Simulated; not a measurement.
# ZrCl4: the cost of one run

Computed with an electronic-structure code (DFT PBE, scalar-relativistic, plane waves, PAW, unless a step's input says otherwise).

### 1 The structure to begin with

The structure is monoclinic, space group P2/c (No. 13). Conventional cell: a = 6.361 Å, b = 7.407 Å, c = 6.256 Å, α = 90.00°, β = 109.30°, γ = 90.00°. Around Zr (site symmetry 2) lie 6 Cl at 2.31 to 2.66 Å. Cl (site symmetry 1) is surrounded by 2 Zr at 2.50 to 2.66 Å. Cl (site symmetry 1) has 1 Zr at 2.31 Å as nearest neighbours.

As a file:

```xyz
10
Lattice="6.3610 0.0000 0.0000 0.0000 7.4070 0.0000 -2.0677 0.0000 5.9044" Properties=species:S:1:pos:R:3 pbc="T T T"
Zr   -0.5169    1.2155    1.4761
Zr   -1.5508    6.1915    4.4283
Cl   -0.6237    0.7970    5.8914
Cl    3.8831    0.7970    2.9652
Cl    4.9170    6.6100    0.0130
Cl    0.4102    6.6100    2.9392
Cl    4.6953    2.6880    0.1210
Cl    0.6319    2.6880    2.8312
Cl   -0.4020    4.7190    5.7834
Cl    3.6614    4.7190    3.0733
```

(A quick probe on a coarse mesh, which set the mesh and smearing, is not shown.)

### 3 The relaxation

The input, input.yaml:

```yaml
crystal:
  lattice:
    - [6.361, 0.0, 0.0]
    - [0.0, 7.407, 0.0]
    - [-2.0677, 0.0, 5.90442]
  atoms:
    - { symbol: Zr, position: [0.0, 0.1641, 0.25] }
    - { symbol: Zr, position: [0.0, 0.8359, 0.75] }
    - { symbol: Cl, position: [0.2263, 0.1076, 0.9978] }
    - { symbol: Cl, position: [0.7737, 0.1076, 0.5022] }
    - { symbol: Cl, position: [0.7737, 0.8924, 0.0022] }
    - { symbol: Cl, position: [0.2263, 0.8924, 0.4978] }
    - { symbol: Cl, position: [0.7448, 0.3629, 0.0205] }
    - { symbol: Cl, position: [0.2552, 0.3629, 0.4795] }
    - { symbol: Cl, position: [0.2552, 0.6371, 0.9795] }
    - { symbol: Cl, position: [0.7448, 0.6371, 0.5205] }
basis:
  ecutwfc: 420
kpoints:
  mp_grid: { grid: [4, 4, 4] }
hamiltonian:
  xc: pbe
scf:
  occupations: { method: gaussian, width: 0.02 }
output:
  forces: true
  stress: true
  eigenvalues: true
relax:
  adjacent_minimum: "off"
  f_tol: 0.01
  max_steps: 80
  cell: { stress_tol: 0.05 }
```

Run with:

```sh
$ dft run input.yaml --threads 1 --pin off --max-ram 2560MiB --backend cpu --events-out ev --progress --plain --runs-dir out
```

Q: Estimate wall time and peak memory on 1 thread of Arm Neoverse V2, shared host.

About 3.7 min, with a peak of 0.72 GiB.
